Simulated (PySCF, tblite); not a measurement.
# C4H7F2GeO radical: geometry, infrared bands and EPR parameters

Wanted: the infrared bands and EPR parameters of C4H7F2GeO radical (`[F][GeH]([F])[C@@H]1C[CH]OC1`), by calculation.

Computed with tblite 0.8.0 and PySCF 2.14.0, with density-fitted response routines of our own, on a single molecule in the gas phase. Atoms are numbered from 0 throughout.

## Step 1: Starting geometry

15 atoms, charge 0, multiplicity 2; geometry from: force field or distance geometry start.

Bonds of the start (Å): F0–Ge1 1.76, Ge1–F2 1.75, Ge1–C3 1.94, C3–C4 1.52, C4–C5 1.50, C5–O6 1.38, O6–C7 1.39, C7–C3 1.50, Ge1–H8 1.56, C3–H9 1.10, C4–H10 1.11, C4–H11 1.11, C5–H12 1.10, C7–H13 1.12, C7–H14 1.09.

## Step 2: Geometry optimisation with GFN2-xTB

Job settings and geometry (Å):

```
{"job": {"kind": "relax", "xc": "GFN2-xTB", "basis": "xTB"}, "charge": 0, "multiplicity": 2}
F      1.596100     1.389200     1.554900
Ge     1.848000     0.195200     0.285200
F      3.025500     0.827300    -0.844200
C      0.189100    -0.037300    -0.684600
C     -0.781300     0.978300    -0.101900
C     -1.467100     0.207500     0.980600
O     -1.023300    -1.100700     0.930000
C     -0.513300    -1.322200    -0.340500
H      2.340000    -1.117000     0.969700
H      0.302100     0.081800    -1.768500
H     -0.235100     1.856800     0.306600
H     -1.475700     1.318600    -0.904900
H     -2.559100     0.326100     1.017100
H     -1.407600    -1.416900    -1.014100
H      0.157200    -2.178600    -0.407500
```

Command:

```sh
> OMP_NUM_THREADS=1 python probes_run.py task.json out
```

One launch serves the whole session: the jobs run in the order shown.

The log of the run:

```text
step      E/eV     max force
  0    -750.73774    1.345
  1    -750.84549    0.806
  2    -750.91344    0.567
  3    -750.96275    0.630
  4    -751.03959    0.831
  5    -751.10387    0.608
  6    -751.13584    0.411
  7    -751.15466    0.302
  8    -751.16985    0.316
  9    -751.18237    0.307
 10    -751.19576    0.279
 11    -751.20893    0.317
 12    -751.22180    0.291
 13    -751.23376    0.326
 14    -751.24311    0.229
 15    -751.24982    0.301
 16    -751.25628    0.295
 17    -751.26325    0.246
 18    -751.26958    0.226
 19    -751.27441    0.155
 20    -751.27815    0.193
 21    -751.28185    0.182
 22    -751.28520    0.162
 23    -751.28733    0.121
 24    -751.28844    0.079
 25    -751.28918    0.095
 26    -751.28996    0.130
 27    -751.29095    0.119
 28    -751.29170    0.075
 29    -751.29214    0.049
 30    -751.29250    0.049
 31    -751.29286    0.048
 32    -751.29326    0.051
 33    -751.29369    0.056
 34    -751.29406    0.048
 35    -751.29434    0.042
 36    -751.29458    0.037
 37    -751.29481    0.042
 38    -751.29507    0.047
 39    -751.29538    0.047
 40    -751.29573    0.049
 41    -751.29610    0.055
 42    -751.29646    0.054
 43    -751.29681    0.043
 44    -751.29720    0.051
 45    -751.29770    0.066
 46    -751.29830    0.082
 47    -751.29895    0.084
 48    -751.29962    0.078
 49    -751.30031    0.062
 50    -751.30104    0.077
 51    -751.30178    0.085
 52    -751.30250    0.070
 53    -751.30315    0.062
 54    -751.30379    0.069
 55    -751.30440    0.092
 56    -751.30496    0.083
 57    -751.30544    0.061
 58    -751.30583    0.046
 59    -751.30620    0.062
 60    -751.30659    0.069
 61    -751.30705    0.061
 62    -751.30767    0.072
 63    -751.30838    0.064
 64    -751.30932    0.103
 65    -751.31059    0.120
 66    -751.31204    0.136
 67    -751.31396    0.104
 68    -751.31553    0.089
 69    -751.31703    0.140
 70    -751.31846    0.130
 71    -751.32056    0.114
 72    -751.32278    0.123
 73    -751.32437    0.110
 74    -751.32587    0.108
 75    -751.32773    0.084
 76    -751.32886    0.081
 77    -751.32977    0.073
 78    -751.33041    0.055
 79    -751.33089    0.054
 80    -751.33126    0.045
 81    -751.33166    0.064
 82    -751.33212    0.058
 83    -751.33251    0.045
 84    -751.33280    0.039
 85    -751.33303    0.037
 86    -751.33326    0.041
 87    -751.33358    0.058
 88    -751.33395    0.052
 89    -751.33436    0.055
 90    -751.33486    0.060
 91    -751.33537    0.054
 92    -751.33576    0.038
 93    -751.33601    0.038
 94    -751.33627    0.042
 95    -751.33672    0.076
 96    -751.33754    0.103
 97    -751.33877    0.110
 98    -751.33998    0.084
 99    -751.34066    0.069
100    -751.34109    0.054
101    -751.34144    0.058
102    -751.34209    0.064
103    -751.34274    0.079
104    -751.34352    0.076
105    -751.34406    0.054
106    -751.34435    0.045
107    -751.34453    0.034
108    -751.34471    0.028
109    -751.34490    0.033
110    -751.34509    0.036
111    -751.34527    0.039
112    -751.34545    0.038
113    -751.34567    0.036
114    -751.34580    0.020
115    -751.34585    0.016
116    -751.34590    0.017
117    -751.34594    0.017
118    -751.34603    0.019
119    -751.34614    0.023
120    -751.34624    0.019
121    -751.34630    0.011
122    -751.34632    0.008
```

Relaxation path: (not every step is listed)

| step | energy from step 0 (eV) | largest force (eV/Å) |
| --- | --- | --- |
| 0 | 0.0000 | 1.3453 |
| 1 | -0.1078 | 0.8061 |
| 2 | -0.1757 | 0.5668 |
| 3 | -0.2250 | 0.6303 |
| 4 | -0.3018 | 0.8308 |
| 5 | -0.3661 | 0.6079 |
| 6 | -0.3981 | 0.4106 |
| 7 | -0.4169 | 0.3025 |
| 8 | -0.4321 | 0.3155 |
| 18 | -0.5318 | 0.2259 |
| 28 | -0.5540 | 0.0752 |
| 38 | -0.5573 | 0.0467 |
| 48 | -0.5619 | 0.0782 |
| 58 | -0.5681 | 0.0463 |
| 68 | -0.5778 | 0.0892 |
| 78 | -0.5927 | 0.0548 |
| 88 | -0.5962 | 0.0517 |
| 98 | -0.6022 | 0.0841 |
| 108 | -0.6070 | 0.0283 |
| 117 | -0.6082 | 0.0173 |
| 118 | -0.6083 | 0.0190 |
| 119 | -0.6084 | 0.0226 |
| 120 | -0.6085 | 0.0191 |
| 121 | -0.6086 | 0.0109 |
| 122 | -0.6086 | 0.0083 |

Close pairs (by a distance rule), those that changed most:

| bond | before (Å) | after (Å) | change (Å) |
| --- | --- | --- | --- |
| Ge1–C3 | 1.936 | 2.013 | +0.077 |
| Ge1–H8 | 1.560 | 1.506 | -0.053 |
| O6–C7 | 1.387 | 1.413 | +0.027 |
| C5–H12 | 1.099 | 1.075 | -0.024 |
| C7–H13 | 1.124 | 1.101 | -0.023 |
| C4–H10 | 1.112 | 1.091 | -0.021 |
| C3–C7 | 1.504 | 1.525 | +0.021 |
| C4–H11 | 1.115 | 1.101 | -0.014 |

The end geometry stands in the next job.

## Step 3: Vibrational analysis with GFN2-xTB

Job settings and geometry (Å):

```
{"job": {"kind": "ir", "xc": "GFN2-xTB", "basis": "xTB"}, "charge": 0, "multiplicity": 2}
F      2.161114     1.865446     0.759053
Ge     1.753759     0.193854     0.440674
F      3.109444    -0.337590    -0.539149
C      0.121433     0.142345    -0.736007
C     -0.976299     0.967318    -0.068227
C     -1.351781     0.016376     1.012916
O     -1.116332    -1.283592     0.623218
C     -0.486723    -1.253238    -0.641931
H      2.010133    -0.499348     1.753059
H      0.373147     0.441411    -1.752307
H     -0.632041     1.930213     0.311540
H     -1.801777     1.153184    -0.773093
H     -2.160076     0.139482     1.710492
H     -1.246075    -1.398851    -1.425299
H      0.237660    -2.069019    -0.696849
```

The log of the run:

```text
mode    cm-1     km/mol
  1      22.8      3.94
  2      70.9      7.01
  3      93.1      1.73
  4     141.0     21.71
  5     169.2     20.06
  6     184.9      3.85
  7     285.9      3.80
  8     302.1      2.66
  9     447.3    133.49
 10     468.4    142.11
 11     507.0     54.29
 12     530.5      7.37
 13     562.2     40.85
 14     576.4    135.41
 15     714.0      0.12
 16     749.3     11.56
 17     915.7      8.60
 18     961.6     29.14
 19     963.7     13.59
 20     991.0      8.58
 21    1005.8      3.67
 22    1048.8      2.11
 23    1084.3      2.30
 24    1138.2     21.18
 25    1145.4      3.94
 26    1179.7     28.29
 27    1191.9     11.86
 28    1244.2     17.79
 29    1262.8     12.84
 30    1312.2     38.35
 31    1458.6      4.85
 32    1478.5      1.04
 33    1891.7    306.87
 34    2829.9     43.71
 35    2862.0     49.68
 36    2966.5     16.58
 37    2976.7     11.98
 38    2981.5     18.58
 39    3117.4     16.96
```

The strongest bands and the atoms that carry them (share of the mass-weighted mode):

| cm⁻¹ | km/mol | atoms |
| --- | --- | --- |
| 447 | 133.5 | F2 36 %, F0 26 %, Ge1 15 % |
| 468 | 142.1 | F0 41 %, F2 34 %, Ge1 24 % |
| 507 | 54.3 | H12 27 %, C3 16 % |
| 562 | 40.9 | H8 93 % |
| 576 | 135.4 | H8 88 % |
| 1892 | 306.9 | H8 98 % |
| 2830 | 43.7 | H11 92 % |
| 2862 | 49.7 | H13 92 % |

## Step 4: g tensor and hyperfine couplings: B3LYP/def2-TZVP-core+pcH-1

Same as in step 3 but for these lines:

```diff
@@ -1,2 +1,2 @@
-{"job": {"kind": "ir", "xc": "GFN2-xTB", "basis": "xTB"}, "charge": 0, "multiplicity": 2}
+{"job": {"kind": "epr", "basis": "pcH-1"}, "charge": 0, "multiplicity": 2}
 F      2.161114     1.865446     0.759053
```

Level: UKS B3LYP, def2-TZVP-core on Ge, pcH-1 on C F H O, non-relativistic, mean-field spin-orbit, GIAO.

The log of the run:

```text
UKS, coarse grid
  cycle   1  E = -2508.41584398  |g| = 1.51e+00
  cycle   2  E = -2507.92191153  |g| = 1.70e+00
  cycle   3  E = -2508.57179882  |g| = 5.27e-01
  cycle   4  E = -2508.64629093  |g| = 1.47e-01
  cycle   5  E = -2508.65135080  |g| = 3.14e-02
  cycle   6  E = -2508.65166995  |g| = 1.25e-02
  cycle   7  E = -2508.65172654  |g| = 3.01e-03
  cycle   8  E = -2508.65173071  |g| = 1.23e-03
  cycle   9  E = -2508.65173059  |g| = 4.29e-04
UKS, final grid
  cycle   1  E = -2508.65171094  |g| = 5.82e-04
  cycle   2  E = -2508.65171073  |g| = 9.84e-04
  cycle   3  E = -2508.65171108  |g| = 6.77e-05
  cycle   4  E = -2508.65171108  |g| = 5.32e-05
  cycle   5  E = -2508.65171108  |g| = 1.17e-05
E = -2508.65171108 Eh   <S^2> = 0.7535 (exact 0.7500)
g shifts (ppm)      1          2          3
  rmc          -194       -194       -194
  gc             -9         55         44
  oz_so         -52       1485       2405
  total        -254       1346       2255
hyperfine (MHz)  atom isotope    a_iso     a_fc   dipolar eigenvalues
    0   19F       0.81       0.79     -2.02      0.21      1.81
    1  73Ge       1.15       1.16     -0.29      0.07      0.22
    2   19F       2.32       2.30     -2.04     -1.79      3.83
    3   13C       3.54       3.53     -2.41      0.25      2.16
    4   13C     -15.62     -15.63     -2.43     -1.54      3.98
    5   13C     163.62     163.62    -72.23    -71.60    143.83
    6   17O     -31.13     -31.17    -72.41     34.89     37.52
    7   13C      -5.72      -5.73     -1.74     -0.96      2.70
    8    1H       4.84       4.84     -2.14     -2.01      4.15
    9    1H      -1.84      -1.85     -1.99     -1.87      3.86
   10    1H      34.92      34.92     -5.11     -4.52      9.63
   11    1H     113.19     113.18     -4.78     -2.32      7.11
   12    1H     -23.51     -23.54    -32.83     -2.14     34.97
   13    1H      25.70      25.70     -3.10     -2.83      5.93
   14    1H       1.58       1.57     -3.16     -2.78      5.93
```

It took 3.8 min on 1 thread of Arm Neoverse V1, shared host; peak memory 1.4 GiB.

Principal g values 2.00207, 2.00367, 2.00457; g(iso) = 2.00344, against 2.00232 for a free electron.

Hyperfine couplings, nucleus by nucleus at this fixed geometry (no averaging over rotations):

| nuclei | isotope | a(iso) (MHz) | a(iso) (G, at g = 2.0023) | largest dipolar term (MHz) |
| --- | --- | --- | --- | --- |
| C5 | 13C | 163.6 | 58.4 | 143.8 |
| H11 | 1H | 113.2 | 40.4 | 7.1 |
| H10 | 1H | 34.9 | 12.5 | 9.6 |
| O6 | 17O | -31.1 | -11.1 | -72.4 |
| H13 | 1H | 25.7 | 9.2 | 5.9 |
| H12 | 1H | -23.5 | -8.4 | 35.0 |
| C4 | 13C | -15.6 | -5.6 | 4.0 |
| C7 | 13C | -5.7 | -2.0 | 2.7 |
| H8 | 1H | 4.8 | 1.7 | 4.1 |
| C3 | 13C | 3.5 | 1.3 | -2.4 |
| F2 | 19F | 2.3 | 0.8 | 3.8 |
| H9 | 1H | -1.8 | -0.7 | 3.9 |
| H14 | 1H | 1.6 | 0.6 | 5.9 |
| Ge1 | 73Ge | 1.2 | 0.4 | -0.3 |

Mulliken spin populations:

F0 0.00; Ge1 0.01; F2 0.00; C3 0.01; C4 -0.06; C5 0.86; O6 0.14; C7 -0.01; H8 0.00; H9 0.00; H10 0.01; H11 0.05; H12 -0.03; H13 0.01; H14 0.00

In first order the couplings over 0.8 MHz of 1H, 19F give 512 distinct lines over 74.5 G.

Orbitals, density, ELF and potential are computed afterwards from the orbital file.

ELF in a plane through or near 6 of the atoms.

Values, 10 rows by 14 columns:
```
0.00 0.00 0.00 0.00 0.00 0.00 0.00 0.00 0.00 0.00 0.00 0.00 0.00 0.00
0.00 0.00 0.00 0.00 0.00 0.00 0.00 0.00 0.00 0.00 0.00 0.00 0.00 0.00
0.00 0.00 0.00 0.25 0.56 0.22 0.01 0.98 0.76 0.03 0.00 0.00 0.00 0.00
0.00 0.00 0.06 0.74 0.60 0.48 0.03 0.99 0.79 0.27 0.03 0.00 0.00 0.00
0.00 0.00 0.00 0.12 0.36 0.20 0.33 0.69 0.37 0.75 0.11 0.00 0.00 0.00
0.00 0.02 0.41 0.78 0.28 0.42 0.80 0.20 0.17 0.04 0.01 0.00 0.00 0.00
0.00 0.02 0.45 0.79 0.65 0.05 0.23 0.74 0.86 0.91 0.11 0.00 0.00 0.00
0.00 0.00 0.02 0.19 0.11 0.00 0.22 0.39 0.92 0.99 0.52 0.00 0.00 0.00
0.00 0.00 0.00 0.00 0.00 0.00 0.06 0.06 0.04 0.10 0.00 0.00 0.00 0.00
0.00 0.00 0.00 0.00 0.00 0.00 0.00 0.00 0.00 0.00 0.00 0.00 0.00 0.00
```
The map spans 11.3 Å across and 9.5 Å up, centred on the molecule. Atoms in the plane (x, y in Å): F0 (-2.4, 1.8), F2 (-3.0, -0.9), C3 (-0.1, -0.3), C4 (0.9, 0.9), H10 (0.4, 1.9), H13 (1.4, -1.8).

On the surface of density 0.002 e/bohr³ the electrostatic potential runs from -1.32 V near F2 to 1.49 V near H14.

The spin density lies nearest to C5 60 %; O6 17 %; H12 9 %.

## Step 5: Summary of results

| quantity | value |
| --- | --- |
| strongest single infrared mode (GFN2-xTB) | 1892 cm⁻¹, 307 km/mol |
| zero-point energy (GFN2-xTB) | 62.7 kcal/mol |
| g(iso) (B3LYP) | 2.00344 |
| ⟨S²⟩ | 0.754 (exact 0.75) |
| largest a(iso) | 13C on C5, 163.6 MHz |
| potential on the surface of density 0.002 e/bohr³, 1st and 99th percentile | -1.32 V and 1.49 V |

**Reading.** The optimisation took 122 steps and gained 0.609 eV; among the close pairs (by a distance rule), Ge1–C3 changed most, from 1.936 to 2.013 Å. All 39 modes are real, so the xTB geometry is a minimum. The strongest single mode, at 1892 cm⁻¹, moves mainly H8. Unscaled tight-binding wavenumbers are off by several per cent, some by more. Its intensities can rank the bands wrongly. Most of the unpaired spin sits on C5 (0.86 e). The isotropic g lies 1.1 ppt above the free-electron value. The hyperfine terms hold no scalar relativity, which the heavier nuclei need. These values are for one conformer; the search (at its own cheap level) found 2 more, at 1.15, 1.30 kcal/mol, and measured spectra average over such forms.
